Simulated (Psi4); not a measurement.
# MP3/6-31G(d) (spherical functions) run of Si4H10 (SMILES [SiH3][SiH]([SiH3])[SiH3])

Aim: the vertical ionisation energy of Si4H10 at MP3/6-31G* (spherical functions), from 2 runs. 

The calculation is run with Psi4 1.11.

1 further run of the same task is left out (set aside as unsound or not needed). Runs told in other sessions of the task aren't counted.

### 1 The structure to begin with

Si4H10: 14 atoms, total charge 0, spin state singlet. As SMILES, `[SiH3][SiH]([SiH3])[SiH3]`. The coordinates come from a PBE0-D4/def2-TZVP relaxation.

Bond lengths: Si1–Si2 2.337 Å, Si2–Si3 2.337 Å, Si2–Si4 2.337 Å, Si1–H5 1.488 Å, Si1–H6 1.488 Å, Si1–H7 1.488 Å, Si2–H8 1.492 Å, Si3–H9 1.488 Å, Si3–H10 1.488 Å, Si3–H11 1.488 Å, Si4–H12 1.488 Å, Si4–H13 1.488 Å, Si4–H14 1.488 Å. Some angles: Si1–Si2–Si3 109.6°, Si1–Si2–Si4 109.6°, Si3–Si2–Si4 109.6°, Si1–Si2–H8 109.3°, Si3–Si2–H8 109.3°, Si4–Si2–H8 109.3°, Si2–Si1–H5 110.8°, Si2–Si1–H6 110.8°, Si2–Si1–H7 109.2°, Si2–Si3–H9 109.2°.

### 2 The energy at MP3/6-31G(d) (spherical functions)

Input file h10si4.xyz:

```xyz
14
H10Si4
Si    -1.586600     0.449770    -1.468220
Si    -0.437700    -0.033320     0.509060
Si     1.124000     1.651140     0.941090
Si     0.660040    -2.085920     0.297480
H     -2.588800    -0.607930    -1.768740
H     -2.287510     1.758070    -1.365710
H     -0.615640     0.517850    -2.593590
H     -1.409520    -0.107160     1.639330
H      2.091010     1.722300    -0.187470
H      1.875310     1.366450     2.193260
H      0.452630     2.971990     1.075490
H      1.404530    -2.417500     1.542160
H      1.628750    -2.008150    -0.829180
H     -0.310500    -3.177580     0.015050
```

Input file job.py:

```python
import psi4

psi4.set_memory('2200 MB')
psi4.set_num_threads(1)
psi4.set_output_file('output.dat', False)

with open('h10si4.xyz') as f:
    atoms = ''.join(f.readlines()[2:])
geom = psi4.geometry('0 1\n' + atoms + 'symmetry c1\nno_reorient\nno_com')

psi4.set_options({
    'puream': True,
    'e_convergence': 1e-09,
    'd_convergence': 1e-08,
    'scf_type': 'pk',
    'num_frozen_docc': 20,
    'mp_type': 'conv',
})

energy_value = psi4.energy("mp3/6-31G*")
print(f'total energy {energy_value:.8f} hartree = {energy_value * 27.211386:.5f} eV')
```

Run with:

```
$ python job.py
```

output.dat:

```text
[...]
  Running in c1 symmetry.
[...]
  Nuclear repulsion =  328.836297667382382
[...]
  Multiplicity = 1
[...]
  Nalpha       = 33
  Nbeta        = 33
[...]
    Number of basis functions: 92
[...]
   @RHF iter   1: -1161.39560981348473   -9.66907e-01   2.19470e-03 ADIIS/DIIS
[...]
   @RHF iter  10: -1161.46361438541408   -2.04636e-12   1.94732e-09 DIIS
[...]
    Orbital Energies [Eh]
    ---------------------
    Doubly Occupied:
       1A    -68.756877     2A    -68.756877     3A    -68.756866
       4A    -68.742882     5A     -6.123033     6A     -6.123032
       7A     -6.123030     8A     -6.112258     9A     -4.228131
      10A     -4.228130    11A     -4.228128    12A     -4.228116
      13A     -4.228116    14A     -4.228116    15A     -4.227929
      16A     -4.227928    17A     -4.227923    18A     -4.217145
      19A     -4.216951    20A     -4.216951    21A     -0.782375
      22A     -0.717777    23A     -0.717776    24A     -0.628820
      25A     -0.505303    26A     -0.494173    27A     -0.494159
      28A     -0.484687    29A     -0.484667    30A     -0.480973
      31A     -0.443276    32A     -0.384292    33A     -0.384287
[...]
  @RHF Final Energy: -1161.46361438541408
   => Energetics <=
    Nuclear Repulsion Energy =            328.8362976673823823
    One-Electron Energy =               -2266.1978569657212574
    Two-Electron Energy =                 775.8979449129245722
    Total Energy =                      -1161.4636143854140755
[...]
 Multipole Moments:
 ------------------------------------------------------------------------------------
     Multipole            Electronic (a.u.)      Nuclear  (a.u.)        Total (a.u.)
 ------------------------------------------------------------------------------------
 L = 1.  Multiply by 2.5417464519 to convert [e a0] to [Debye]
 Dipole X            :          5.8594036           -5.9023328           -0.0429292
 Dipole Y            :          0.4469843           -0.4502839           -0.0032996
 Dipole Z            :         -6.8141974            6.8641278            0.0499304
 Magnitude           :                                                    0.0659306
[...]
	SCS-MP2 Total Energy (a.u.)        : -1161.80043093566724
	SOS-MP2 Total Energy (a.u.)        : -1161.80928864373527
[...]
	SOS-PI-MP2 Total Energy (a.u.)     : -1161.83587897129837
[...]
	MP2 Total Energy (a.u.)            : -1161.78271551953162
[...]
	SCS-MP3 Total Energy (a.u.)        : -1161.81547897421046
[...]
	MP3 Total Energy (a.u.)            : -1161.84290767370430
[...]
```

The script printed:

```text
total energy -1161.84290767 hartree = -31615.35583 eV
```

Wall time 17 s (1 thread of Intel Xeon Platinum 8175M at 2.50GHz (Skylake/Cascade Lake), shared host); peak memory 0.58 GiB.

### 3 The doublet cation at the same level

Input file run.py:

```python
import numpy as np
from ase.calculators.psi4 import Psi4
from ase import Atoms

a = Atoms(['Si', 'Si', 'Si', 'Si', 'H', 'H', 'H', 'H', 'H', 'H', 'H', 'H', 'H', 'H'], positions=[
    [-1.586600, 0.449770, -1.468220],
    [-0.437700, -0.033320, 0.509060],
    [1.124000, 1.651140, 0.941090],
    [0.660040, -2.085920, 0.297480],
    [-2.588800, -0.607930, -1.768740],
    [-2.287510, 1.758070, -1.365710],
    [-0.615640, 0.517850, -2.593590],
    [-1.409520, -0.107160, 1.639330],
    [2.091010, 1.722300, -0.187470],
    [1.875310, 1.366450, 2.193260],
    [0.452630, 2.971990, 1.075490],
    [1.404530, -2.417500, 1.542160],
    [1.628750, -2.008150, -0.829180],
    [-0.310500, -3.177580, 0.015050],
])
calc = Psi4(atoms=a, method='mp3', basis='6-31G*', memory='2200MB', num_threads=1, charge=1, multiplicity=2, label='calc', reference='uhf')
calc.psi4.set_options({'puream': True, 'e_convergence': 1e-09, 'd_convergence': 1e-08, 'scf_type': 'pk', 'num_frozen_docc': 20, 'maxiter': 100, 'mp_type': 'conv'})
a.calc = calc

print(f'energy: {a.get_potential_energy():.6f} eV')
```

Run with:

```
$ python run.py
```

calc.dat:

```text
[...]
  Running in c1 symmetry.
[...]
  Nuclear repulsion =  328.836297667382325
[...]
  Multiplicity = 2
[...]
  Nalpha       = 33
  Nbeta        = 32
[...]
    Number of basis functions: 92
[...]
   @UHF iter   1: -1161.03057453507063   -6.01872e-01   2.45226e-03 DIIS/ADIIS
[...]
   @UHF iter  23: -1161.12254373463202   -5.22959e-12   7.69689e-09 DIIS
[...]
   @S^2 Observed:                7.673925728E-01
[...]
    Orbital Energies [Eh]
    ---------------------
    Alpha Occupied:
       1A    -68.989656     2A    -68.968645     3A    -68.928049
       4A    -68.928011     5A     -6.356526     6A     -6.340389
       7A     -6.294743     8A     -6.294706     9A     -4.467584
      10A     -4.458779    11A     -4.458658    12A     -4.451969
      13A     -4.442268    14A     -4.441776    15A     -4.401045
      16A     -4.401005    17A     -4.399135    18A     -4.399099
      19A     -4.399065    20A     -4.399030    21A     -1.012029
      22A     -0.920645    23A     -0.885541    24A     -0.823270
      25A     -0.701209    26A     -0.695236    27A     -0.676339
      28A     -0.656088    29A     -0.646539    30A     -0.639178
      31A     -0.638520    32A     -0.615329    33A     -0.577510
[...]
  @UHF Final Energy: -1161.12254373463202
   => Energetics <=
    Nuclear Repulsion Energy =            328.8362976673823255
    One-Electron Energy =               -2253.3956518752574993
    Two-Electron Energy =                 763.4368104732433267
    Total Energy =                      -1161.1225437346320177
  UHF NO Occupations:
  HONO-2 :   31  A 1.9984026
  HONO-1 :   32  A 1.9944423
  HONO-0 :   33  A 1.0000000
  LUNO+0 :   34  A 0.0055577
  LUNO+1 :   35  A 0.0015974
[...]
 Multipole Moments:
 ------------------------------------------------------------------------------------
     Multipole            Electronic (a.u.)      Nuclear  (a.u.)        Total (a.u.)
 ------------------------------------------------------------------------------------
 L = 1.  Multiply by 2.5417464519 to convert [e a0] to [Debye]
 Dipole X            :         -1.4744854            0.7225915           -0.7518939
 Dipole Y            :          0.1059306            0.0551368            0.1610674
 Dipole Z            :          0.4442895           -0.8403281           -0.3960385
 Magnitude           :                                                    0.8649472
[...]
	SCS-MP2 Total Energy (a.u.)        : -1161.44773339052631
	SOS-MP2 Total Energy (a.u.)        : -1161.45711694475062
[...]
	SOS-PI-MP2 Total Energy (a.u.)     : -1161.48285334552907
[...]
	MP2 Total Energy (a.u.)            : -1161.42896628207768
[...]
	SCS-MP3 Total Energy (a.u.)        : -1161.46300194348828
[...]
	MP3 Total Energy (a.u.)            : -1161.49004049392556
[...]
```

Standard output:

```text
energy: -31605.753855 eV
```

Run time: 25 s. Hardware: 1 thread of Intel Xeon Platinum 8175M at 2.50GHz (Skylake/Cascade Lake), shared host; peak memory 0.6 GiB.

### 4 Results

Level: MP3/6-31G* (spherical functions), 20 core orbitals frozen.

```
                                                                  quantity           value
                                              singlet Si4H10: total energy  -1161.84291 Eh
                       singlet Si4H10: HOMO energy (Hartree–Fock orbitals)       -10.46 eV
                       singlet Si4H10: LUMO energy (Hartree–Fock orbitals)         3.17 eV
                     singlet Si4H10: HOMO–LUMO gap (Hartree–Fock orbitals)        13.63 eV
              singlet Si4H10: correlation energy (20 core orbitals frozen)      -379.3 mEh
                                              doublet cation: total energy  -1161.49004 Eh
doublet cation: HOMO energy (Hartree–Fock orbitals) (highest over α and β)       -15.24 eV
 doublet cation: LUMO energy (Hartree–Fock orbitals) (lowest over α and β)        -8.11 eV
              doublet cation: correlation energy (20 core orbitals frozen)      -367.5 mEh
                         doublet cation: ⟨S²⟩ of the reference determinant           0.767
                        vertical ionisation energy (to the doublet cation)        9.602 eV
```

**Reading.** Removing an electron at fixed nuclei costs 9.60 eV (221 kcal/mol).
